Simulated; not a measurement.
**CH4GeO: energies of removing a hydrogen, by script**

A script is to give energies of removing a hydrogen; the system is CH4GeO. SMILES: [CH2]1[O][GeH2]1.

All numbers are computed with an electronic-structure code, driven from Python. Level of theory: r2SCAN/def2-TZVP.

## 1. Starting point

Bond lengths: C1–O2 1.348 Å, C1–Ge3 1.881 Å, O2–Ge3 1.826 Å, C1–H4 1.131 Å, C1–H5 1.075 Å, Ge3–H6 1.559 Å, Ge3–H7 1.603 Å. Angles: C1–O2–Ge3 70.9°, O2–C1–Ge3 66.5°, O2–C1–H4 110.1°, O2–C1–H5 116.5°, Ge3–C1–H4 110.7°, Ge3–C1–H5 120.8°, H4–C1–H5 120.2°, C1–Ge3–O2 42.6°, C1–Ge3–H6 122.0°, C1–Ge3–H7 116.4°, O2–Ge3–H6 109.5°, O2–Ge3–H7 108.2°, H6–Ge3–H7 121.2°.

No structure file is read: the coordinates are typed or built in the script.

## 2. The code

bde_ch4geo.py reads:

```python
'''X-H bond energies of CH4GeO without relaxation.'''

import dft as az
from ase import Atoms


def total_energy(molecule, charge=0, unpaired=0):
    calc = molecule.calculation().basis(gaussian='def2-TZVP').functional('r2scan')
    if charge:
        calc = calc.charge(charge)
    if unpaired:
        calc = calc.spin('collinear', total=unpaired)
    report = calc.run(threads=1, pin='off').report
    if report['published_state_doubts']:
        print('  doubts:', report['published_state_doubts'])
    return report['free_energy_ev']

def without(molecule, index):
    rest = az.Crystal.molecule()
    for i, site in enumerate(molecule.cartesian_sites):
        if i != index:
            rest = rest.atom(site.symbol, site.position_ang)
    return rest


def main() -> None:
    atoms = Atoms(['C', 'O', 'Ge', 'H', 'H', 'H', 'H'], positions=[
        [-0.525, -0.4828, -0.6713],
        [-0.8101, -0.5836, 0.6425],
        [0.6391, 0.5056, 0.4272],
        [-1.2709, 0.1991, -1.1799],
        [-0.1921, -1.3808, -1.1602],
        [0.2875, 1.9422, 0.9216],
        [1.9328, -0.2677, 0.9744],
    ])
    ch4geo = az.Crystal.molecule_from_ase(atoms)

    whole = total_energy(ch4geo, 0)
    hydrogen = total_energy(az.Crystal.molecule().atom('H', (0, 0, 0)), 0, 1)
    print(f'E(molecule) = {whole:.5f} eV, E(H) = {hydrogen:.5f} eV')
    for index in [4, 6]:
        radical = total_energy(without(ch4geo, index), 0, 1)
        print(f'H{index}: homolysis {(radical + hydrogen - whole):.3f} eV')


if __name__ == '__main__':
    main()
```

## 3. The input behind the calls

The engine receives this input (first run):

```yaml
crystal:
  periodic: [false, false, false]
  atoms:
    - { symbol: C, position_ang: [-0.525, -0.4828, -0.6713] }
    - { symbol: O, position_ang: [-0.8101, -0.5836, 0.6425] }
    - { symbol: Ge, position_ang: [0.6391, 0.5056, 0.4272] }
    - { symbol: H, position_ang: [-1.2709, 0.1991, -1.1799] }
    - { symbol: H, position_ang: [-0.1921, -1.3808, -1.1602] }
    - { symbol: H, position_ang: [0.2875, 1.9422, 0.9216] }
    - { symbol: H, position_ang: [1.9328, -0.2677, 0.9744] }
basis:
  gaussian:
    orbitals: def2-TZVP
hamiltonian:
  xc: r2scan
```

## 4. Running it

The run is started by

```console
python bde_ch4geo.py
```

Output:

```text
E(molecule) = -59665.13554 eV, E(H) = -13.60370 eV
H4: homolysis 4.406 eV
H6: homolysis 3.489 eV
```

Wall time 30 s (1 thread of Arm Neoverse V1, shared host); peak memory 0.33 GiB.

## 5. Inputs of later runs

The engine's inputs for the other runs:

Run 2, against run 1:

```diff
@@ -4,7 +4 @@
-    - { symbol: C, position_ang: [-0.525, -0.4828, -0.6713] }
-    - { symbol: O, position_ang: [-0.8101, -0.5836, 0.6425] }
-    - { symbol: Ge, position_ang: [0.6391, 0.5056, 0.4272] }
-    - { symbol: H, position_ang: [-1.2709, 0.1991, -1.1799] }
-    - { symbol: H, position_ang: [-0.1921, -1.3808, -1.1602] }
-    - { symbol: H, position_ang: [0.2875, 1.9422, 0.9216] }
-    - { symbol: H, position_ang: [1.9328, -0.2677, 0.9744] }
+    - { symbol: H, position_ang: [0.0, 0.0, 0.0] }
@@ -15,0 +10,3 @@
+magnetization:
+  spin_polarized: true
+  initial_magnetization: 1.0
```

Run 3, against run 1:

```diff
@@ -8 +7,0 @@
-    - { symbol: H, position_ang: [-0.1921, -1.3808, -1.1602] }
@@ -15,0 +15,3 @@
+magnetization:
+  spin_polarized: true
+  initial_magnetization: 1.0
```

Run 4, against run 1:

```diff
@@ -10 +9,0 @@
-    - { symbol: H, position_ang: [1.9328, -0.2677, 0.9744] }
@@ -15,0 +15,3 @@
+magnetization:
+  spin_polarized: true
+  initial_magnetization: 1.0
```

## 6. What the script built

Run 4 starts from these 6 atoms:

```xyz
6

C    -0.525   -0.483   -0.671
O    -0.810   -0.584    0.642
Ge    0.639    0.506    0.427
H    -1.271    0.199   -1.180
H    -0.192   -1.381   -1.160
H     0.287    1.942    0.922
```

## 7. What each run gave

From the records of these 4 runs:

```
run  system  unpaired or total moment  energy (eV)  <S²>  SCF cycles  CPU time (s)
  1  CH4GeO                   not set  -59665.1355  0.00          18           5.5
  2       H                         1     -13.6037  0.75           8           0.3
  3  CH3GeO                         1  -59647.1256  0.76          22            11
  4  CH3GeO                         1  -59648.0427  0.76          22            13
```

Totals carry meaning only in balanced differences at one level of theory.

## 8. Summary of results

```
                                              quantity                          value
weakest bond to hydrogen among those tried (homolysis)  H6 (counted from 0), 3.489 eV
                                         runs compared                              4
```

In words: The fragments aren't relaxed and zero-point energy is left out, so these aren't bond dissociation enthalpies. All 4 runs converged (8 to 22 cycles). The geometry is a force-field or estimated start, not a minimum of this method, and the basis set is short of its limit. All parts are taken at fixed geometry, without zero-point energy.
